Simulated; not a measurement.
**FGa: vertical energies of changing the electron count in Python**

Wanted for FGa: vertical energies of changing the electron count.

Program: an electronic-structure code through its Python package. Level of theory: CAM-B3LYP/def2-SVPD. These are calculated values, not measurements.

## 1. Starting point

Bond lengths: Ga1–F2 1.820 Å.

The script holds or builds the structure itself.

## 2. Script

The input, ip.py:

```python
# -*- coding: utf-8 -*-
"""Removing and adding an electron on FGa at fixed geometry."""

import dft as az


def energy_of(molecule, charge=0, unpaired=0):
    calc = molecule.calculation().basis(gaussian="def2-SVPD").functional("CAM-B3LYP")
    if charge:
        calc = calc.charge(charge)
    if unpaired:
        calc = calc.spin("collinear", total=unpaired)
    return calc.run(threads=1).report["free_energy_ev"]


def main():
    fga = (
        az.Crystal.molecule()
        .atom("Ga", (0.0, 0.0, 0.0))
        .atom("F", (0.0, 0.0, 1.82))
    )

    # delta-SCF style differences, no relaxation
    parent = energy_of(fga, 0, 0)
    cation = energy_of(fga, 1, 1)
    print(f"E(N)   = {parent:.5f} eV")
    print(f"E(N-1) = {cation:.5f} eV  (1 unpaired)")
    print(f"vertical ionisation energy {cation - parent:.3f} eV")
    anion = energy_of(fga, -1, 1)
    print(f"E(N+1) = {anion:.5f} eV  (1 unpaired)")
    print(f"vertical electron affinity {parent - anion:.3f} eV" + ("" if anion < parent else " (unbound in this basis)"))
    print(f"fundamental gap IP - EA = {cation + anion - 2 * parent:.3f} eV")


if __name__ == "__main__":
    main()
```

## 3. Launch

Command:

```console
python ip.py
```

Output:

```text
E(N)   = -55090.39002 eV
E(N-1) = -55079.57124 eV  (1 unpaired)
vertical ionisation energy 10.819 eV
E(N+1) = -55090.03010 eV  (1 unpaired)
vertical electron affinity -0.360 eV (unbound in this basis)
fundamental gap IP - EA = 11.179 eV
```

It took 6.5 s on 1 thread of Arm Neoverse V1, shared host; peak memory 0.21 GiB.

## 4. The engine's runs

The 3 runs, in the order started:

```tsv
run	system	unpaired or total moment	energy (eV)	<S²>	SCF cycles	CPU time (s)
1	FGa	not set	-55090.3900	0.00	16	1.3
2	FGa, charge +1	1	-55079.5712	0.76	19	2.2
3	FGa, charge -1	1	-55090.0301	0.76	21	2.5
```

Totals carry meaning only in balanced differences at one level of theory.

## 5. What came out

```
                  quantity      value
vertical ionisation energy  10.819 eV
vertical electron affinity  -0.360 eV
             runs compared          3
```

The ionisation energy is a difference of two total energies at the neutral geometry. The added electron isn't bound in this basis, so the negative affinity reflects the basis as much as the molecule. At this unrelaxed geometry removing an electron costs 10.82 eV and an added one is unbound in this basis (by 0.36 eV). Caveats:
- The geometry is a force-field or estimated start, not a minimum of this method, and the basis set is short of its limit. All parts are taken at fixed geometry, without zero-point energy. At an unrelaxed start these energies can be a whole eV from those at the minimum, and a small affinity can change sign.
- The spin state was assumed, and another may lie lower.
- A negative electron affinity means that the anion is unbound here; its size hangs on the basis and tends to about zero as the basis grows, and so does its part in any gap built on it.
